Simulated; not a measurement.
# CoCl2 (R-3m): equation of state, part 2 of 4

How stiff is CoCl2 (R-3m)? Energies and pressures are computed at volumes on both sides of the relaxed cell and fitted.

DFT PBE+U (U_eff = 3.3 eV on Co 3d), scalar-relativistic, plane waves, PAW. The steps go on from the part before. The runs add the D3(BJ) dispersion term to the functional named.

## 3. Scaling the volume by 1.020

Input file input.yaml:

```yaml
crystal:
  lattice:
    - [1.7949816112, -1.036333113, 11.5872552378]
    - [0.0, 2.0726662363, 11.5872552369]
    - [-1.7949816112, -1.036333113, 11.5872552378]
  atoms:
    - { symbol: Co, position: [0.5, 0.5, -0.5], spin: 2.88 }
    - { symbol: Cl, position: [0.3718755732, 0.3718755732, 0.3718755732] }
    - { symbol: Cl, position: [0.1281244269, 0.1281244269, 0.1281244269] }
    - { symbol: Co, position: [1.0, 1.0, 0.0], spin: -2.88 }
    - { symbol: Cl, position: [0.8718755731, 0.8718755731, 0.8718755731] }
    - { symbol: Cl, position: [0.6281244268, 0.6281244268, 0.6281244268] }
basis:
  ecutwfc: 420
  ecutrho_ratio: 4
kpoints:
  mp_grid: { grid: [8, 8, 8] }
hamiltonian:
  xc: pbe
  hubbard:
    sites:
      - { species: Co, l: d, u_eff: 3.3, starting_ns: start.occupation_matrices }
    ns_hold: { iters: 6 }
  dispersion: d3bj
scf:
  occupations: { method: gaussian, width: 0.05 }
  lower_state_search: "off"
output:
  forces: true
  stress: true
  eigenvalues: true
  populations: true
magnetization:
  spin_polarized: true
relax:
  f_tol: 0.01
  max_steps: 40
  cell: { stress_tol: 0.1, fix: [volume] }
```

The open shells start from the occupation matrices of the run at the neighbouring geometry (file start.occupation_matrices).

Command:

```console
$ dft run input.yaml --threads 4 --pin off --max-ram 10240MiB --backend cpu --events-out ev --progress --plain --runs-dir out
```

The program printed:

```text
Warning: RAYON_NUM_THREADS=4 ignored (pool sized by the plan → 4); use --threads N
basis.fft_grid_basis auto: the FFT boxes are laid along the combinations [[1, 0, -1], [0, 1, -1], [0, 0, 1]] of the cell's own vectors, 3.590, 3.590 and 11.771 Å long. The dense box has 24×24×80 points. Along the cell's own vectors, as sized, it would have 80×80×80, 11.11 times as many. Of the 12 symmetry operations that the crystal satisfies within crystal.symmetry.tolerance (time reversal apart; of a slab, those that keep its plane) the dense box along the cell's own vectors carries 12, and the one as laid loses 8 of those. basis.fft_grid_basis: typed keeps the cell's own vectors: state it where this run's energies or levels are differenced outside the engine with another run's, or held beside a run that keeps those vectors.
Co: projections on atomic orbitals take those of the free atom [Ne] 3s2 3p6 3d7 4s2, of charge +0.00 (hamiltonian.pseudopotentials.projection_atoms); the dataset's partial waves leave at most 1.4e-6 of an orbital's norm unspanned inside its sphere
Cl: projections on atomic orbitals take those of the free atom [Ne] 3s2 3p5, of charge +0.00 (hamiltonian.pseudopotentials.projection_atoms); the dataset's partial waves leave at most 2.1e-7 of an orbital's norm unspanned inside its sphere
hamiltonian.hubbard.sites[].starting_ns: atoms 0, 3 take their starting occupation matrices from start.occupation_matrices, whose run converged (SHA-256 )
Engine: dft, x86_64-unknown-linux-gnu
Pseudopotentials: kind: paw
Pseudopotential: Co, paw, valence charge 17, recommended cutoff 420 eV (normal), Co.paw
Pseudopotential: Cl, paw, valence charge 7, recommended cutoff 420 eV (normal), Cl.paw
Functional definition: PBE
  parameter kappa = 0.804
  parameter beta = 0.06672455060314922
  exchange = pbe_x(kappa = kappa, mu = beta*pi^2/3)
  correlation = pbe_c(beta = beta)
Crystal: 6 atoms, lattice volume = 129.328 Å³
Basis set: ecut = 420 eV, 2487 PW (Γ), FFT grids on a1−a3, a2−a3, a3, exchange–correlation on 48×48×160 points (8 copies of the dense FFT grid, shifted against one another)
Bands: 41, of which v1, the nominal top of the filled ones, is band 31 counted from 1 (30 counted from 0)
Symmetry: 12 space group operations
Space group: R-3m (ITA 166), of the structure as read, at distance tolerance 5.1e-5 Å
Magnetic group: BNS 166.102 (UNI 1332), of the structure as read, at distance tolerance 5.1e-5 Å
k-points: 65 of 512
Non-local potential: Co, projectors of the file, l = 0: 3, l = 1: 2, l = 2: 3, l = 3: 1
Non-local potential: Cl, projectors of the file, l = 0: 2, l = 1: 2, l = 2: 2
PAW form: soft (Blöchl's): semilocal exchange-correlation on the pseudo side does not see the compensation charge
PAW one-centre angular grid: Co, 590 points (default); XC on 64 Gauss nodes
PAW one-centre angular grid: Cl, 110 points (default); XC on 64 Gauss nodes
Initial density: superposition of atomic densities (chi_scale 0.1, normalization cell, long waves kept (reshape's long-wave potential 0.23 eV rms))
Starting moments: Σ|m| = 5.76 μB on 2 of 6 sites
Starting magnetic order: antiferromagnet; a translation exchanges its spin sublattices: spin-degenerate at every k-point
Initial wavefunctions: pseudopotential atomic-orbital guess
Functional: x = pbe(κ = 0.804, μ = 0.2195149727645171), c = pbe(β = 0.06672455060314922)
WARN: the translation (0.5, 0.5, 0.5) carries every atom to within crystal.symmetry.tolerance of an atom of its element with the starting moment reversed, but both spin channels are solved: site 4 translated lies 1.73e-10 (fractional; 3.48e-9 Å) from site 1 (counted from 0 in this solve's list of atoms, which can differ from the deck's where the deck declares a space group, asks for a supercell or sets defects), and one channel is solved only where every such distance is under 5.68e-14 (fractional). A two-channel solve makes about twice the Hamiltonian applications of a one-channel solve. Where the deck types every atom, coordinates typed digit for digit as the partner's plus the translation, between 0 and 1 (0.2553 and 0.7553), lie under that distance; relaxed ones, or ones converted from Cartesian, may not. crystal.symmetry.spin_inversion_symmetry: false solves both channels without this notice (see the input reference for what else it changes)
SCF iter   1: F=—  HF=-14593.166308 eV  |F-HF|=—  |Δ(HF+E_count)|=         —  Δρ=2.48e-1 (↑2.48e-1 ↓2.48e-1)  dr2=2.20e2  dr2_m=2.28e1  M=-0.000 μB ∫|m|=1.837 μB  β_m=0.30  ethr=3.10e-3  ⟨swp⟩=6.9  Hψ=21715  notcnv=0  defer=33
preconditioner: auto → Kerker (q_TF=auto, 2.414 Å⁻¹)  [metal: Δε(μ)=0.007 eV  Ē_g=11.705 eV  σ=0.050 eV  W_gap=0.08  n_scr=38 (ndim 8)  ℏωp=22.1 eV  f_vac=0.083  D(μ)=11.63/eV (n_scr^D=134)]
spin=Collinear: Kerker preconditioning applied to the charge; magnetization (m = ρ↑ − ρ↓) channel mixes plain (no charge-response kernel on spin).
SCF iter   2: F=—  HF=-14575.859486 eV  |F-HF|=—  |Δ(HF+E_count)|=    1.73e1  Δρ=9.18e-2 (↑9.18e-2 ↓9.18e-2)  dr2=1.18e1  dr2_m=3.00e0  M=0.000 μB ∫|m|=5.995 μB  β_m=1.00  ethr=3.10e-3  ⟨swp⟩=4.0  Hψ=14747  notcnv=0  defer=426
preconditioner: auto → Resta (q_TF=auto, 2.414 Å⁻¹)  ε∞=5.1  [insulator: Δε(μ)=2.500 eV  Ē_g=10.893 eV  σ=0.050 eV  W_gap=1.00  n_scr=38 (ndim 8)  ℏωp=22.1 eV  f_vac=0.051  D(μ)=0.00/eV (n_scr^D=0)  ε∞_Penn≈5.1]
spin=Collinear: Resta preconditioning applied to the charge; magnetization (m = ρ↑ − ρ↓) channel mixes plain (no charge-response kernel on spin).
SCF iter   3: F=—  HF=-14572.836980 eV  |F-HF|=—  |Δ(HF+E_count)|=    3.02e0  Δρ=3.71e-2 (↑3.71e-2 ↓3.71e-2)  dr2=2.72e0  dr2_m=1.43e-2  M=0.000 μB ∫|m|=6.018 μB  β_m=1.00  ethr=3.10e-3  ⟨swp⟩=3.2  Hψ=11826  notcnv=0  defer=496
SCF iter   4: F=—  HF=-14573.107074 eV  |F-HF|=—  |Δ(HF+E_count)|=   2.70e-1  Δρ=1.08e-2 (↑1.08e-2 ↓1.08e-2)  dr2=4.98e-1  dr2_m=1.12e-2  M=0.000 μB ∫|m|=6.010 μB  β_m=0.30  ethr=3.10e-3  ⟨swp⟩=2.9  Hψ=11259  notcnv=0  defer=500
Mixer restart at iter 4: flushing history
spin-set hold released at iteration 4 (site moments contracting): the magnetisation degrees of freedom join the quasi-Newton model from the next iteration; the mixer history was flushed
SCF iter   5: F=—  HF=-14573.348010 eV  |F-HF|=—  |Δ(HF+E_count)|=   2.41e-1  Δρ=7.42e-3 (↑7.42e-3 ↓7.42e-3)  dr2=1.38e-1  dr2_m=1.08e-2  M=0.000 μB ∫|m|=6.022 μB  β_m=0.47  ethr=8.03e-4  ⟨swp⟩=3.0  Hψ=9252  notcnv=0  defer=500
SCF iter   6: F=—  HF=-14573.650509 eV  |F-HF|=—  |Δ(HF+E_count)|=   3.02e-1  Δρ=4.27e-3 (↑4.27e-3 ↓4.27e-3)  dr2=5.16e-2  dr2_m=5.28e-3  M=0.000 μB ∫|m|=6.024 μB  β_m=0.74  ethr=2.23e-4  ⟨swp⟩=2.0  Hψ=10775  notcnv=0  defer=500
SCF iter   7: F=—  HF=-14573.760923 eV  |F-HF|=—  |Δ(HF+E_count)|=   1.10e-1  Δρ=8.28e-4 (↑8.28e-4 ↓8.28e-4)  dr2=3.50e-3  dr2_m=1.06e-4  M=0.000 μB ∫|m|=6.026 μB  β_m=0.74  ethr=8.32e-5  ⟨swp⟩=2.0  Hψ=9665  notcnv=0  defer=500
Mixer restart at iter 7: flushing history
SCF iter   8: F=—  HF=-14573.762686 eV  |F-HF|=—  |Δ(HF+E_count)|=         —  Δρ=3.85e-4 (↑3.85e-4 ↓3.85e-4)  dr2=8.50e-4  dr2_m=1.10e-5  M=0.000 μB ∫|m|=6.025 μB  β_m=0.74  ethr=5.65e-6  ⟨swp⟩=2.0  Hψ=7912  notcnv=0  defer=500
SCF iter   9: F=—  HF=-14573.763163 eV  |F-HF|=—  |Δ(HF+E_count)|=   4.77e-4  Δρ=2.34e-4 (↑2.34e-4 ↓2.34e-4)  dr2=2.92e-4  dr2_m=7.87e-6  M=0.000 μB ∫|m|=6.026 μB  β_m=0.80  ethr=1.37e-6  ⟨swp⟩=2.0  Hψ=7336  notcnv=0  defer=500
SCF iter  10: F=—  HF=-14573.763379 eV  |F-HF|=—  |Δ(HF+E_count)|=   2.17e-4  Δρ=2.71e-4 (↑2.71e-4 ↓2.70e-4)  dr2=3.00e-4  dr2_m=1.86e-6  M=0.000 μB ∫|m|=6.025 μB  β_m=0.72  ethr=4.71e-7  ⟨swp⟩=2.0  Hψ=8600  notcnv=0  defer=500
SCF iter  11: F=—  HF=-14573.763448 eV  |F-HF|=—  |Δ(HF+E_count)|=   6.82e-5  Δρ=6.25e-5 (↑6.25e-5 ↓6.25e-5)  dr2=9.88e-6  dr2_m=3.01e-7  M=0.000 μB ∫|m|=6.026 μB  β_m=0.86  ethr=4.71e-7  ⟨swp⟩=2.0  Hψ=7410  notcnv=0  defer=500
SCF iter  12: F=—  HF=-14573.763460 eV  |F-HF|=—  |Δ(HF+E_count)|=   1.20e-5  Δρ=1.85e-5 (↑1.85e-5 ↓1.85e-5)  dr2=1.01e-6  dr2_m=2.68e-8  M=0.000 μB ∫|m|=6.026 μB  β_m=0.85  ethr=1.59e-8  ⟨swp⟩=2.0  Hψ=7244  notcnv=0  defer=500
iter 13 did not close the SCF: its close was put off until two iterations running show no level that it waits for move by more than its bar (scf_convergence_deferred on its scf_iter line)
SCF iter  13: F=-14573.763460 eV  HF=-14573.763460 eV  |F-HF|=3.42e-8  |Δ(HF+E_count)|=   2.61e-7  Δρ=5.64e-6 (↑5.64e-6 ↓5.62e-6)  dr2=8.20e-8  dr2_m=6.40e-9  M=0.000 μB ∫|m|=6.026 μB  β_m=0.92  ethr=1.61e-10  ⟨swp⟩=10.8  Hψ=29338  notcnv=0
iter 14 did not close the SCF: its close was put off until two iterations running show no level that it waits for move by more than its bar (scf_convergence_deferred on its scf_iter line)
SCF iter  14: F=-14573.763460 eV  HF=-14573.763460 eV  |F-HF|=3.63e-9  |Δ(HF+E_count)|=   7.37e-8  Δρ=1.60e-6 (↑1.59e-6 ↓1.60e-6)  dr2=5.39e-9  dr2_m=8.13e-10  M=0.000 μB ∫|m|=6.026 μB  β_m=0.96  ethr=1.32e-10  ⟨swp⟩=2.9  Hψ=18526  notcnv=0
SCF iter  15: F=-14573.763460 eV  HF=-14573.763460 eV  |F-HF|=4.00e-11  |Δ(HF+E_count)|=   6.19e-9  Δρ=4.63e-7 (↑3.84e-7 ↓4.63e-7)  dr2=5.16e-10  dr2_m=4.62e-11  M=0.000 μB ∫|m|=6.026 μB  ethr=8.69e-12  ⟨swp⟩=1.7  Hψ=15404  notcnv=0
SCF 1 converged in 15 iterations: F = -14573.763460 eV  dr2 = 5.16e-10
relax step   1: F+E_penalty+E_count = -14573.76345985 eV  Δ(F+E_penalty+E_count) = +0.000e0 eV  max|allowed force component| = 1.247e-1 eV/Å  Δτ_max = 0.0000 Å  P = -1.069 GPa  Ω = 129.328 Å³  fix = [volume]  reactions: volume -1.069 GPa  (15 SCF iters, dr2 threshold 1.00e-7 eV, accepted)
[... 22 lines left out ...]
relax step   2: F+E_penalty+E_count = -14573.76891794 eV  Δ(F+E_penalty+E_count) = -5.458e-3 eV  max|allowed force component| = 7.408e-3 eV/Å  Δτ_max = 0.0173 Å  P = -0.480 GPa  Ω = 129.328 Å³  energy of the carried Pulay correction = -5.978e-18 eV  fix = [volume]  reactions: volume -0.480 GPa  (12 SCF iters, dr2 threshold 6.00e-7 eV, accepted)
[... 19 lines left out ...]
relax step   3: F+E_penalty+E_count = -14573.76939495 eV  Δ(F+E_penalty+E_count) = -4.770e-4 eV  max|allowed force component| = 4.164e-3 eV/Å  Δτ_max = 0.0030 Å  P = -0.346 GPa  Ω = 129.328 Å³  energy of the carried Pulay correction = +1.196e-17 eV  fix = [volume]  reactions: volume -0.346 GPa  (13 SCF iters, dr2 threshold 6.71e-8 eV, accepted)
[... 13 lines left out ...]
relax step   4: F+E_penalty+E_count = -14573.76941235 eV  Δ(F+E_penalty+E_count) = -1.740e-5 eV  max|allowed force component| = 4.176e-3 eV/Å  Δτ_max = 0.0000 Å  P = -0.346 GPa  Ω = 129.328 Å³  fix = [volume]  reactions: volume -0.346 GPa  stress off target by 4.97e-2 GPa on what of the cell is left free  SCF on the basis re-selected at this cell (its energy is not comparable with the rows above)  (7 SCF iters)
basis re-selected at this cell: Δ(F+E_penalty+E_count) = -1.740e-5 eV, ΔP = -0.000 GPa vs the last step (what re-selecting the basis moved, of the pressure what is left beyond the Pulay correction that the steps carried, after the strain that the cell walked since its last selection, with what the two solves' SCF thresholds leave and, on support functions, any second-order correction that the steps lacked; it is no measure of the basis error at this ecutwfc). This SCF's stress stands 4.97e-2 GPa from its target on what of the cell is left free (relax.cell.stress_tol is 1.00e-1 GPa) and its largest allowed force component is 4.18e-3 eV/Å (relax.f_tol is 1.00e-2 eV/Å): within both
SCF converged after 7 iterations
Stability not checked: this state was not tested for a lower state beside it, because at the end of the SCF the Hubbard occupations were still held fixed (held_rows; see scf.lower_state_search)
Magnetization: 0.0000 μB (31.0000 up, 31.0000 down)
Absolute magnetization: 6.0228 μB (∫|ρ↑−ρ↓|, with the PAW one-centre terms)
Spin contamination: 3.0068 ħ² per cell (⟨S²⟩ above its minimum at these occupations)
Per-site moments (μB) at R_I (Å): [(2.6211867196510275, 1.0130162488435484), (-0.11977596523350256, 1.0130162486346663), (0.11977597972543653, 1.0130162488435484), (-2.6211867514603595, 1.0130162486346663), (0.11977597972543748, 1.0130162488435492), (-0.11977596523350166, 1.0130162486346683)]
Free energy (F): -14573.769412 eV
Harris-Foulkes:  -14573.769412 eV  (|F-HF|=3.64e-12)
Internal energy: -14573.769412 eV  (E = F + TS)
E sigma→0 (E₀):  -14573.769412 eV
Fermi energy:    5.353940 eV
--- Per-component energies (eV) ---
  E_band       = -1025.596957
  E_kinetic    = 1526.830662
  E_local      = -10899.628301  (includes V_loc(G=0)·N_el)
  E_nonlocal   = 1043.547253
  E_hartree    = 4591.371991
  E_xc         = -737.315389
  E_vxc        = -886.035931  (∫ρ·V_xc dr)
  E_hubbard    = 1.081690  (on-site DFT+U / exact-exchange correction)
  E_vhub       = -22.011979  (the Hubbard potential's part of the band-sum identity)
  E_paw        = -5673.789844  (= ΣΔE_a)
  E_vpaw       = -971.043256  (= ΣTr[D̂ρ^β])
  E_aug_tail   = 0.000512  (compensation charges beyond the density's cutoff)
  E_ewald      = -4424.516980
  E_disp       = -1.351007  (pairwise vdW)
  E_smearing   = -0.000000  (= −TS)
  E_closure    = 0.000000  (closes the sum)
  Σ components = -14573.769412   (vs F -14573.769412, Δ=0.00e0)
  E_U(N_0), held occupations = 1.081692906 eV
--- Specified on-site occupations, and those of the state reported ---
  electrons in the specified blocks: 14.6560 specified, 14.6517 found
  site 3 (l=d) ↑: largest change of an orbital's occupation 0.0020; electrons 2.3404 specified, 2.3380 found; spectral distance 0.0016
  site 0 (l=d) ↓: largest change of an orbital's occupation 0.0020; electrons 2.3404 specified, 2.3380 found; spectral distance 0.0016
  site 0 (l=d) ↑: largest change of an orbital's occupation 0.0001; electrons 4.9876 specified, 4.9878 found; spectral distance 0.0001
  site 3 (l=d) ↓: largest change of an orbital's occupation 0.0001; electrons 4.9876 specified, 4.9878 found; spectral distance 0.0001
--- Forces (eV/Å), atoms counted from 1 ---
  atom   1  Co     0.00000000     0.00000000     0.00000000
  atom   2  Cl     0.00000000     0.00000000     0.00417562
  atom   3  Cl    -0.00000000    -0.00000000    -0.00417561
  atom   4  Co     0.00000000     0.00000000    -0.00000000
  atom   5  Cl     0.00000000     0.00000000     0.00417561
  atom   6  Cl    -0.00000000    -0.00000000    -0.00417562
  max |Σ_I F_I| component: 9.25e-18 eV/Å
--- Stress (GPa, compression-positive) ---
       -0.371105       0.000000       0.000000
        0.000000      -0.371105       0.000000
        0.000000       0.000000      -0.296627
  P = ⅓ Tr σ = -0.3463 GPa (-3.463 kbar)
--- Band table (eV; the first three rows and the last of 130) ---
  k-point 0 ↑: bands = ["-91.9960", "-88.8122", "-55.7209", "-55.0269", "-55.0269", "-52.3083", "-52.0597", "-52.0597", "-10.6499", "-10.4489", "-9.8286", "-9.6034", "-1.0994", "-0.8445", "-0.8445", "0.3764", "0.9398", "0.9398", "1.3425", "2.0824", "2.0824", "2.3598", "2.4840", "2.4840", "3.1065", "3.1065", "3.2703", "3.2703", "3.4868", "4.0646", "4.0646", "6.6940", "7.4468", "7.4468", "9.0405", "10.3185", "10.5381", "10.8325", "13.5655", "13.5655", "13.9395"]
[... 3 lines left out ...]
Occupation matrices written to <dir>
--- Relaxed structure (3 steps of the walk, 3 accepted, 1 SCFs on fresh bases) ---
  F+E_penalty+E_count = -14573.76941235 eV   max|allowed force component| = 4.176e-3 eV/Å   (the final SCF, on the basis selected at the relaxed cell)
  cell:  # Å, volume = 129.3276 Å³
    - [1.7878107819934819, -1.032193032822952, 11.680393577590381]
    - [-9.29490772597151e-33, 2.0643860759092054, 11.680393576683416]
    - [-1.7878107819934819, -1.032193032822952, 11.680393577590381]
  atoms:
    - { symbol: Co, position: [0.5, 0.5, -0.5] }
    - { symbol: Cl, position: [0.3712924181897303, 0.3712924181897304, 0.3712924181897303] }
    - { symbol: Cl, position: [0.12870758178358907, 0.12870758178358915, 0.12870758178358907] }
    - { symbol: Co, position: [1.0, 1.0000000000000002, 1.1102230246251565e-16] }
    - { symbol: Cl, position: [0.8712924182164108, 0.8712924182164111, 0.8712924182164108] }
    - { symbol: Cl, position: [0.6287075818102695, 0.6287075818102696, 0.6287075818102695] }
--- Löwdin populations: 6 sites ---
  site symbol       q [e]    m [muB]
     0     Co     15.8940     2.6490
     1     Cl      7.4708    -0.1722
     2     Cl      7.4708     0.1722
     3     Co     15.8940    -2.6490
     4     Cl      7.4708     0.1722
     5     Cl      7.4708    -0.1722
  spilling = 0.005303 (of n_electrons = 62.000000)
```

Wall time 50 s (4 threads of Intel Xeon Platinum 8488C (Sapphire Rapids), shared host); peak memory 0.99 GiB.

Step by step:

```csv
step,energy from step 1 (meV/atom),largest force component (eV/Å),pressure (GPa),volume (Å³/atom)
1,0.0,0.125,-1.07,21.555
2,-0.9,0.007,-0.48,21.555
3,-1.0,0.004,-0.35,21.555
4,-1.0,0.004,-0.35,21.555
```

Step 1 is the start. Step 4 repeats the geometry before it on a plane-wave basis chosen anew for the final cell, which leaves the energy as it was. The run keeps the 12 symmetry operations that it found, so it can't reach a distortion that breaks them.

Result: volume 21.555 Å³/atom, pressure -0.35 GPa, mesh gap 2.58 eV, moments in the atoms' spheres Co 2.62, -2.62; Cl -0.12, 0.12 μB.

(Part 2 of 4 ends here.)
